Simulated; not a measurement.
# Mn: the cost of one run

Method: DFT PBE, scalar-relativistic, plane waves, PAW.

## Step 1: Starting point

Symmetry: P6_3/mmc, No. 194, hexagonal system. The conventional cell has a = 2.665 Å, b = 2.665 Å, c = 4.947 Å, α = 90.00°, β = 90.00°, γ = 120.00°. Zn (site symmetry -6m2) has 12 Zn at 2.66 to 2.91 Å as nearest neighbours.

Structure file:

```
CELL_PARAMETERS angstrom
2.66480 0.00000 0.00000
-1.33240 2.30778 0.00000
0.00000 0.00000 4.94670
ATOMIC_POSITIONS crystal
Zn 0.33333 0.66667 0.25000
Zn 0.66667 0.33333 0.75000
```

The structure comes from the Crystallography Open Database.

## Step 2: One element swapped, cell strained: Zn → Mn, probe on a coarse mesh

Against the listed cell: Mn takes all sites of Zn, and lengths are scaled by 1.084 as a first guess of the size; strain xx, yy, zz, yz, xz, xy = +4.7, +4.7, +4.7, +0.0, +0.0, +0.0 %.

Contents of input.yaml:

```yaml
crystal:
  lattice:
    - [3.0228186081, 0.0, 0.0]
    - [-1.511409304, 2.6178377056, 0.0]
    - [0.0, 0.0, 5.6112983086]
  atoms:
    - { symbol: Mn, position: [0.3333333333, 0.6666666667, 0.25], spin: 4.0 }
    - { symbol: Mn, position: [0.6666666667, 0.3333333333, 0.75], spin: 4.0 }
basis:
  ecutwfc: 420
kpoints:
  mp_grid: { grid: [9, 9, 4] }
hamiltonian:
  xc: pbe
scf:
  occupations: { method: gaussian, width: 0.1 }
  lower_state_search: "off"
output:
  forces: true
  stress: true
  eigenvalues: true
  populations: true
magnetization:
  spin_polarized: true
```

The run is started by

```sh
$ dft run input.yaml --threads 1 --pin off --max-ram 1331MiB --backend cpu --events-out ev --progress --plain --runs-dir out
```

What time and memory should one allow on 1 thread of an x86-64 CPU, shared host?

About 7.6 s, with a peak of 0.35 GiB.
